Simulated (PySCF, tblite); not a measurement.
# C₄H₁₄AlNSi₂: geometry, infrared bands and NMR shifts

Wanted: the infrared bands and NMR shifts of C₄H₁₄AlNSi₂ (`C[C@@H]1[C@H]([AlH2])[C@@H]1N([SiH3])[SiH3]`), by calculation.

Computed with tblite 0.8.0 and PySCF 2.14.0, with density-fitted response routines of our own, on a single molecule in the gas phase. Atoms are numbered from 0 throughout.

## Step 1: The molecule as given

22 atoms, charge 0, multiplicity 1; geometry from: force field or distance geometry start.

Bonds of the start (Å): C0–C1 1.55, C1–C2 1.51, C2–Al3 2.05, C2–C4 1.54, C4–N5 1.46, N5–Si6 1.80, N5–Si7 1.81, C4–C1 1.54, C0–H8 1.11, C0–H9 1.11, C0–H10 1.10, C1–H11 1.12, C2–H12 1.12, Al3–H13 1.59, Al3–H14 1.60, C4–H15 1.12, Si6–H16 1.47, Si6–H17 1.48, Si6–H18 1.46, Si7–H19 1.47, Si7–H20 1.48, Si7–H21 1.46.

## Step 2: Optimising the geometry with GFN2-xTB

The job: settings as JSON, then the geometry in Å.

```
{"job": {"kind": "relax", "xc": "GFN2-xTB", "basis": "xTB"}, "charge": 0, "multiplicity": 1}
C      1.237800    -1.500900    -1.149400
C     -0.193700    -1.615800    -0.579600
C     -1.239800    -0.628200    -1.049800
Al    -0.796500     0.761700    -2.488900
C     -0.703700    -0.533300     0.387700
N      0.204400     0.589600     0.629200
Si    -0.762200     1.999200     1.193500
Si     1.288400     0.159100     2.013900
H      1.237900    -1.899100    -2.183400
H      1.611900    -0.460200    -1.162300
H      1.917900    -2.118000    -0.542200
H     -0.586800    -2.642400    -0.367700
H     -2.264300    -1.082800    -1.079700
H     -1.538500     0.716700    -3.893400
H      0.317100     1.867300    -2.188800
H     -1.388400    -0.868700     1.204900
H      0.126500     3.142600     1.459400
H     -1.490800     1.641600     2.428500
H     -1.741500     2.381800     0.174800
H      2.110000    -1.011600     1.673000
H      0.470700    -0.164200     3.200000
H      2.173300     1.285100     2.319400
```

The run is started by

```
$ OMP_NUM_THREADS=1 python probes_run.py task.json out
```

One launch serves the whole session: the jobs run in the order shown.

Standard output:

```text
step      E/eV     max force
  0    -629.99145    2.292
  1    -630.16513    1.555
  2    -630.32958    0.640
  3    -630.36479    0.513
  4    -630.39887    0.406
  5    -630.41865    0.395
  6    -630.44402    0.343
  7    -630.45786    0.283
  8    -630.47507    0.367
  9    -630.49211    0.447
 10    -630.51326    0.387
 11    -630.53579    0.412
 12    -630.56076    0.360
 13    -630.58416    0.359
 14    -630.59946    0.227
 15    -630.60760    0.181
 16    -630.61345    0.181
 17    -630.62017    0.216
 18    -630.62926    0.278
 19    -630.63959    0.254
 20    -630.64905    0.194
 21    -630.65619    0.188
 22    -630.66108    0.135
 23    -630.66492    0.124
 24    -630.66866    0.128
 25    -630.67269    0.206
 26    -630.67749    0.215
 27    -630.68305    0.188
 28    -630.68850    0.157
 29    -630.69308    0.161
 30    -630.69689    0.168
 31    -630.70044    0.137
 32    -630.70435    0.171
 33    -630.70876    0.172
 34    -630.71338    0.197
 35    -630.71790    0.177
 36    -630.72221    0.193
 37    -630.72653    0.179
 38    -630.73093    0.170
 39    -630.73476    0.158
 40    -630.73767    0.117
 41    -630.74005    0.126
 42    -630.74234    0.128
 43    -630.74476    0.119
 44    -630.74730    0.101
 45    -630.74993    0.126
 46    -630.75290    0.183
 47    -630.75643    0.188
 48    -630.76019    0.130
 49    -630.76375    0.138
 50    -630.76731    0.112
 51    -630.77114    0.182
 52    -630.77565    0.223
 53    -630.78041    0.181
 54    -630.78439    0.138
 55    -630.78633    0.110
 56    -630.78834    0.085
 57    -630.78955    0.084
 58    -630.79072    0.076
 59    -630.79216    0.092
 60    -630.79443    0.115
 61    -630.79681    0.106
 62    -630.79862    0.087
 63    -630.79967    0.056
 64    -630.80048    0.056
 65    -630.80131    0.063
 66    -630.80220    0.079
 67    -630.80310    0.078
 68    -630.80395    0.062
 69    -630.80460    0.052
 70    -630.80503    0.045
 71    -630.80536    0.037
 72    -630.80567    0.047
 73    -630.80598    0.053
 74    -630.80626    0.045
 75    -630.80652    0.042
 76    -630.80676    0.037
 77    -630.80703    0.050
 78    -630.80730    0.059
 79    -630.80758    0.049
 80    -630.80781    0.031
 81    -630.80799    0.027
 82    -630.80813    0.026
 83    -630.80825    0.025
 84    -630.80838    0.027
 85    -630.80851    0.022
 86    -630.80860    0.021
 87    -630.80865    0.017
 88    -630.80871    0.017
 89    -630.80878    0.023
 90    -630.80887    0.022
 91    -630.80894    0.017
 92    -630.80899    0.016
 93    -630.80905    0.017
 94    -630.80912    0.020
 95    -630.80920    0.024
 96    -630.80929    0.022
 97    -630.80938    0.025
 98    -630.80949    0.030
 99    -630.80963    0.035
100    -630.80977    0.032
101    -630.80986    0.019
102    -630.80993    0.018
103    -630.80999    0.025
104    -630.81007    0.037
105    -630.81018    0.035
106    -630.81030    0.024
107    -630.81039    0.026
108    -630.81049    0.027
109    -630.81061    0.038
110    -630.81072    0.032
111    -630.81082    0.021
112    -630.81091    0.025
113    -630.81102    0.036
114    -630.81118    0.040
115    -630.81141    0.036
116    -630.81165    0.039
117    -630.81188    0.029
118    -630.81211    0.043
119    -630.81235    0.051
120    -630.81265    0.044
121    -630.81303    0.052
122    -630.81295    0.088
123    -630.81377    0.078
124    -630.81409    0.062
125    -630.81459    0.046
126    -630.81474    0.029
127    -630.81486    0.025
128    -630.81540    0.033
129    -630.81557    0.029
130    -630.81586    0.031
131    -630.81617    0.033
132    -630.81647    0.044
133    -630.81670    0.040
134    -630.81689    0.037
135    -630.81715    0.031
136    -630.81763    0.036
137    -630.81821    0.049
138    -630.81895    0.061
139    -630.81955    0.050
140    -630.82011    0.076
141    -630.82100    0.067
142    -630.82191    0.074
143    -630.82365    0.115
144    -630.82433    0.077
145    -630.82549    0.064
146    -630.82658    0.131
147    -630.82767    0.062
148    -630.82861    0.049
149    -630.82999    0.045
150    -630.83043    0.043
151    -630.83124    0.042
152    -630.83185    0.042
153    -630.83240    0.041
154    -630.83281    0.056
155    -630.83329    0.052
156    -630.83383    0.050
157    -630.83436    0.043
158    -630.83478    0.043
159    -630.83514    0.043
160    -630.83549    0.052
161    -630.83598    0.045
162    -630.83684    0.062
163    -630.83745    0.072
164    -630.83821    0.078
165    -630.83886    0.072
166    -630.83950    0.056
167    -630.84019    0.068
168    -630.84103    0.078
169    -630.84208    0.094
170    -630.84339    0.161
171    -630.84525    0.205
172    -630.84822    0.254
173    -630.85289    0.367
174    -630.85844    0.371
175    -630.86634    0.457
176    -630.87389    0.246
177    -630.87898    0.201
178    -630.88558    0.198
179    -630.89407    0.249
180    -630.90351    0.220
181    -630.92023    0.199
182    -630.92844    0.213
183    -630.93797    0.200
184    -630.94484    0.379
185    -630.95405    0.310
186    -630.95861    0.233
187    -630.96455    0.170
188    -630.96897    0.139
189    -630.97274    0.139
190    -630.97875    0.185
191    -630.98512    0.142
192    -630.99263    0.123
193    -630.99771    0.152
194    -631.00186    0.157
195    -631.00585    0.117
196    -631.00986    0.104
197    -631.01341    0.125
198    -631.01675    0.151
199    -631.01997    0.142
200    -631.02287    0.108
201    -631.02506    0.114
202    -631.02651    0.078
203    -631.02761    0.080
204    -631.02874    0.072
205    -631.02999    0.057
206    -631.03094    0.060
207    -631.03177    0.069
208    -631.03243    0.059
209    -631.03301    0.053
210    -631.03355    0.064
211    -631.03409    0.054
212    -631.03462    0.054
213    -631.03514    0.053
214    -631.03567    0.054
215    -631.03616    0.068
216    -631.03661    0.062
217    -631.03705    0.053
218    -631.03752    0.055
219    -631.03798    0.046
220    -631.03844    0.061
221    -631.03895    0.064
222    -631.03962    0.068
223    -631.04041    0.064
224    -631.04110    0.056
225    -631.04157    0.043
226    -631.04190    0.038
227    -631.04223    0.043
228    -631.04255    0.034
229    -631.04282    0.036
230    -631.04307    0.040
231    -631.04339    0.054
232    -631.04378    0.053
233    -631.04414    0.045
234    -631.04438    0.029
235    -631.04454    0.026
236    -631.04466    0.026
237    -631.04477    0.026
238    -631.04485    0.026
239    -631.04493    0.027
240    -631.04499    0.021
241    -631.04503    0.010
```

The steps of the relaxation: (not every step is listed)

| step | energy from step 0 (eV) | largest force (eV/Å) |
| --- | --- | --- |
| 0 | 0.0000 | 2.2916 |
| 1 | -0.1737 | 1.5548 |
| 2 | -0.3381 | 0.6399 |
| 3 | -0.3733 | 0.5131 |
| 4 | -0.4074 | 0.4056 |
| 5 | -0.4272 | 0.3952 |
| 6 | -0.4526 | 0.3434 |
| 7 | -0.4664 | 0.2835 |
| 8 | -0.4836 | 0.3669 |
| 30 | -0.7054 | 0.1679 |
| 52 | -0.7842 | 0.2230 |
| 74 | -0.8148 | 0.0447 |
| 96 | -0.8178 | 0.0222 |
| 118 | -0.8207 | 0.0432 |
| 140 | -0.8287 | 0.0761 |
| 162 | -0.8454 | 0.0622 |
| 184 | -0.9534 | 0.3789 |
| 206 | -1.0395 | 0.0604 |
| 228 | -1.0511 | 0.0337 |
| 236 | -1.0532 | 0.0263 |
| 237 | -1.0533 | 0.0263 |
| 238 | -1.0534 | 0.0259 |
| 239 | -1.0535 | 0.0272 |
| 240 | -1.0535 | 0.0213 |
| 241 | -1.0536 | 0.0097 |

Distances of close pairs at the start and the end, largest changes first:

| bond | before (Å) | after (Å) | change (Å) |
| --- | --- | --- | --- |
| Al3–N5 | 3.279 | 2.155 | -1.124 |
| C1–C4 | 1.539 | 1.493 | -0.046 |
| N5–Si7 | 1.810 | 1.772 | -0.039 |
| C0–C1 | 1.545 | 1.507 | -0.038 |
| Al3–H14 | 1.598 | 1.563 | -0.035 |
| C2–Al3 | 2.049 | 2.015 | -0.034 |
| C2–H12 | 1.121 | 1.091 | -0.031 |
| Al3–H13 | 1.589 | 1.559 | -0.030 |

The final coordinates are the input of the step that follows.

## Step 3: Vibrational analysis with GFN2-xTB

The job: settings as JSON, then the geometry in Å.

```
{"job": {"kind": "ir", "xc": "GFN2-xTB", "basis": "xTB"}, "charge": 0, "multiplicity": 1}
C      1.286619    -1.731143    -1.001825
C     -0.179932    -1.689049    -0.658395
C     -1.094686    -0.698110    -1.342341
Al    -0.179340     1.084071    -1.559665
C     -0.830460    -0.618210     0.153143
N     -0.140445     0.617070     0.544100
Si    -1.345646     1.752264     1.189884
Si     1.340486     0.431334     1.498833
H      1.433026    -2.373345    -1.869642
H      1.637227    -0.732168    -1.258156
H      1.880122    -2.129324    -0.178320
H     -0.590271    -2.680962    -0.465845
H     -2.065287    -1.098457    -1.637581
H     -1.109586     2.312128    -1.795876
H      1.322804     1.334851    -1.909548
H     -1.570676    -0.943548     0.882050
H     -0.683938     3.047980     1.244516
H     -1.689200     1.269164     2.534411
H     -2.531203     1.696484     0.342916
H      1.267488    -0.892795     2.113700
H      1.329006     1.462084     2.537771
H      2.503479     0.599066     0.635021
```

Standard output:

```text
mode    cm-1     km/mol
  1      90.1      0.57
  2     121.4      0.54
  3     135.7      0.12
  4     158.3      0.51
  5     192.0      1.86
  6     197.3      0.57
  7     223.4      2.25
  8     227.0      2.60
  9     257.1      0.68
 10     263.2     25.58
 11     313.5     11.64
 12     355.4      4.99
 13     392.0      5.66
 14     478.2     20.87
 15     513.7     26.25
 16     551.8     10.57
 17     566.8     13.82
 18     577.4     15.86
 19     589.3    500.54
 20     606.2     73.12
 21     618.6     61.83
 22     705.7     43.79
 23     739.2    167.50
 24     759.4    172.59
 25     779.6    354.01
 26     793.4    210.18
 27     802.0    297.49
 28     811.8    404.28
 29     817.9      9.49
 30     839.9    348.74
 31     865.8    109.21
 32     924.1    136.64
 33     947.0     38.01
 34     975.6     35.56
 35    1017.1     64.92
 36    1049.2     28.35
 37    1072.4     11.47
 38    1114.3     12.33
 39    1124.5     28.07
 40    1197.8      8.33
 41    1265.3      1.27
 42    1311.3     34.31
 43    1390.7      5.03
 44    1422.3     10.96
 45    1460.9     10.72
 46    1486.1      3.03
 47    1678.8    457.77
 48    1714.6    289.54
 49    2222.4    269.00
 50    2262.2    324.45
 51    2284.5    235.76
 52    2307.6    207.43
 53    2313.9    204.18
 54    2333.2    336.87
 55    2939.3     51.67
 56    2944.9     36.24
 57    2963.9    125.62
 58    2990.4     41.54
 59    3008.3     37.62
 60    3012.9     24.23
```

The strongest bands and the atoms that carry them (share of the mass-weighted mode):

| cm⁻¹ | km/mol | atoms |
| --- | --- | --- |
| 589 | 500.5 | H13 36 %, H14 27 % |
| 780 | 354.0 | H17 27 %, H16 20 %, H18 13 %, H20 13 % |
| 802 | 297.5 | H17 32 %, H18 24 %, H14 13 % |
| 812 | 404.3 | H20 24 %, H21 22 %, H17 13 %, H19 11 % |
| 840 | 348.7 | H14 38 %, H13 29 % |
| 1679 | 457.8 | H14 85 % |
| 2262 | 324.4 | H20 87 % |
| 2333 | 336.9 | H16 94 % |

## Step 4: Shielding tensors: PBE0/pcSseg-1

The job, as its differences from that of step 3:

```diff
@@ -1,2 +1,2 @@
-{"job": {"kind": "ir", "xc": "GFN2-xTB", "basis": "xTB"}, "charge": 0, "multiplicity": 1}
+{"job": {"kind": "nmr", "xc": "PBE0", "basis": "pcSseg-1"}, "charge": 0, "multiplicity": 1}
 C      1.286619    -1.731143    -1.001825
```

Level: GIAO PBE0/pcSseg-1 NMR shielding, non-relativistic, gas phase.

Standard output:

```text
coarse grid: 18960 points
cycle   1  E = -1036.2150109805  dE =  8.254e-01  |g| = 4.574e-01  |ddm| = 4.250e+00
cycle   2  E = -1036.1935730926  dE =  2.144e-02  |g| = 5.499e-01  |ddm| = 1.051e+00
cycle   3  E = -1036.2693160748  dE = -7.574e-02  |g| = 6.539e-02  |ddm| = 6.508e-01
cycle   4  E = -1036.2701887247  dE = -8.726e-04  |g| = 2.867e-02  |ddm| = 1.060e-01
cycle   5  E = -1036.2703608977  dE = -1.722e-04  |g| = 1.082e-02  |ddm| = 3.992e-02
cycle   6  E = -1036.2703853721  dE = -2.447e-05  |g| = 2.362e-03  |ddm| = 1.087e-02
cycle   7  E = -1036.2703866470  dE = -1.275e-06  |g| = 5.402e-04  |ddm| = 2.410e-03
final grid: 166776 points
cycle   8  E = -1036.3141577626  dE = -4.476e-05  |g| = 7.929e-03  |ddm| = 4.413e-02
cycle   9  E = -1036.3141454870  dE =  1.228e-05  |g| = 1.059e-02  |ddm| = 1.932e-02
cycle  10  E = -1036.3141735574  dE = -2.807e-05  |g| = 1.085e-03  |ddm| = 1.167e-02
cycle  11  E = -1036.3141737920  dE = -2.346e-07  |g| = 3.386e-04  |ddm| = 1.318e-03
cycle  12  E = -1036.3141738160  dE = -2.402e-08  |g| = 8.744e-05  |ddm| = 3.878e-04
cycle  13  E = -1036.3141738177  dE = -1.657e-09  |g| = 2.713e-05  |ddm| = 1.096e-04
cycle  14  E = -1036.3141738179  dE = -1.733e-10  |g| = 4.129e-06  |ddm| = 2.831e-05
converged SCF energy = -1036.3141738179

GIAO shielding tensors (ppm)
atom      isotropic    diamagn.    paramagn.     s11        s22        s33       span
  0 C      165.174     249.564     -84.390    151.487    163.421    180.613     29.126
  1 C      162.556     252.298     -89.742    132.888    158.544    196.237     63.349
  2 C      175.858     255.938     -80.080    145.133    170.165    212.276     67.143
  3 Al     389.517     795.520    -406.003    358.592    383.715    426.245     67.653
  4 C      136.915     250.573    -113.658     98.133    117.129    195.484     97.351
  5 N      261.620     329.064     -67.445    238.119    244.292    302.448     64.330
  6 Si     386.743     880.574    -493.831    336.395    375.567    448.266    111.871
  7 Si     385.647     880.840    -495.193    340.596    361.576    454.770    114.174
  8 H       29.517      28.637       0.880     25.046     26.689     36.817     11.771
  9 H       29.555      31.590      -2.036     24.916     29.173     34.575      9.659
 10 H       30.018      30.647      -0.629     25.434     28.090     36.530     11.096
 11 H       30.364      32.583      -2.219     23.287     27.647     40.158     16.871
 12 H       31.264      33.668      -2.404     24.959     26.968     41.864     16.905
 13 H       26.967      30.153      -3.185     23.359     25.958     31.585      8.226
 14 H       27.008      30.236      -3.228     23.928     25.499     31.598      7.669
 15 H       28.933      33.765      -4.832     22.215     28.011     36.573     14.357
 16 H       27.242      29.911      -2.669     23.684     24.852     33.189      9.505
 17 H       27.072      29.917      -2.845     22.920     25.548     32.748      9.828
 18 H       26.534      30.080      -3.546     22.678     26.068     30.856      8.177
 19 H       27.079      30.748      -3.669     23.864     25.643     31.730      7.865
 20 H       27.162      29.793      -2.631     22.736     25.965     32.786     10.050
 21 H       26.843      30.137      -3.294     22.890     25.868     31.770      8.881
```

Wall time 56 s (1 thread of Arm Neoverse V1, shared host); peak memory 0.96 GiB.

Shifts follow as δ = σ(reference) − σ, with reference shieldings (ppm) from runs at the same level and on the same kind of geometry: ¹H TMS 31.72, ¹³C TMS 186.9, ²⁹Si TMS 349.2, ¹⁵N NH3 267.7, ²⁷Al AlH4- 490.0. The references are single molecules in the gas phase, so shifts against H2O, NH3, PH3, H3PO4 or CFCl3 are not on the usual liquid scales and can be off by tens of ppm. Shifts against hydride references such as AlH4− lie on their own scale. Atoms listed in one row are averaged.

| atoms | environment | σ (ppm) | δ (ppm) |
| --- | --- | --- | --- |
| C4 | three-membered-ring carbon | 136.9 | 50.0 |
| C1 | three-membered-ring carbon | 162.6 | 24.4 |
| C0 | methyl carbon | 165.2 | 21.8 |
| C2 | three-membered-ring carbon | 175.9 | 11.1 |
| H13, H14 |  | 26.99 | 4.73 |
| H16, H17, H18, H19, H20, H21 | hydrogen on a silicon bonded to N | 26.99 | 4.73 |
| H15 | hydrogen on a three-membered-ring carbon | 28.93 | 2.78 |
| H8, H9, H10 | hydrogen on a methyl carbon | 29.70 | 2.02 |
| H11 | hydrogen on a three-membered-ring carbon | 30.36 | 1.35 |
| H12 | hydrogen on a three-membered-ring carbon | 31.26 | 0.45 |
| Al3 |  | 389.5 | 100.4 |
| N5 |  | 261.6 | 6.1 |
| Si6, Si7 | silicon bonded to N, 3 H | 386.2 | -37.0 |

The run also stored atomic charges by several schemes (e):

| atoms | Mulliken | IAO | Hirshfeld | ESP fit |
| --- | --- | --- | --- | --- |
| C0 | -0.20 | -0.42 | -0.12 | -0.64 |
| C1 | -0.24 | -0.12 | -0.04 | 0.23 |
| C2 | -0.39 | -0.48 | -0.20 | -0.57 |
| Al3 | 0.82 | 0.61 | 0.36 | 0.79 |
| C4 | -0.02 | -0.06 | -0.01 | -0.16 |
| N5 | -1.04 | -0.74 | -0.21 | -0.42 |
| Si6, Si7 | 0.57 | 0.73 | 0.37 | 0.47 |

Mayer bond orders: C0–C1 1.04, C1–C2 0.92, C2–Al3 0.73, C2–C4 0.90, C4–N5 0.80, N5–Si6 0.78, N5–Si7 0.77, C4–C1 0.96.

Ring of atoms C1, C2, C4: NICS(0) -43.1, NICS(1) -8.1, NICS(1)zz -21.3 ppm (means of both faces; NICS(1) differs between them: -9.5 and -6.7).

The two faces differ (NICS(1)zz -25.6 and -16.9 ppm).

In rings of three or four atoms NICS is ruled by the nearby σ bonds, so it says little on aromaticity.

## Step 5: Summary of results

| quantity | value |
| --- | --- |
| strongest single infrared mode (GFN2-xTB) | 589 cm⁻¹, 501 km/mol |
| zero-point energy (GFN2-xTB) | 97.3 kcal/mol |
| ¹³C shifts against TMS (PBE0/pcSseg-1) | 50.0, 24.4, 21.8, 11.1 ppm |
| ¹H shifts against TMS (PBE0/pcSseg-1, means over atoms taken as alike) | 4.73, 4.73, 2.78, 2.02, 1.35, 0.45 ppm |
| ²⁷Al shifts against AlH4- (PBE0/pcSseg-1) | 100.4 ppm |
| ¹⁵N shifts against NH3 (PBE0/pcSseg-1) | 6.1 ppm |
| ²⁹Si shifts against TMS (PBE0/pcSseg-1, means over atoms taken as alike) | -37.0 ppm |

Relaxing lowered the energy by 1.054 eV in 241 steps; the close pair that moved most is Al3–N5, from 3.279 to 2.155 Å. No mode is imaginary among the 60: a minimum at this level. GFN2-xTB is a fitted tight-binding method: band positions and strengths are rough. Its intensities can rank the bands wrongly. At PBE0/pcSseg-1: The widest tensor belongs to Si6, Si7: span 113 ppm, with a paramagnetic part of -495 ppm.
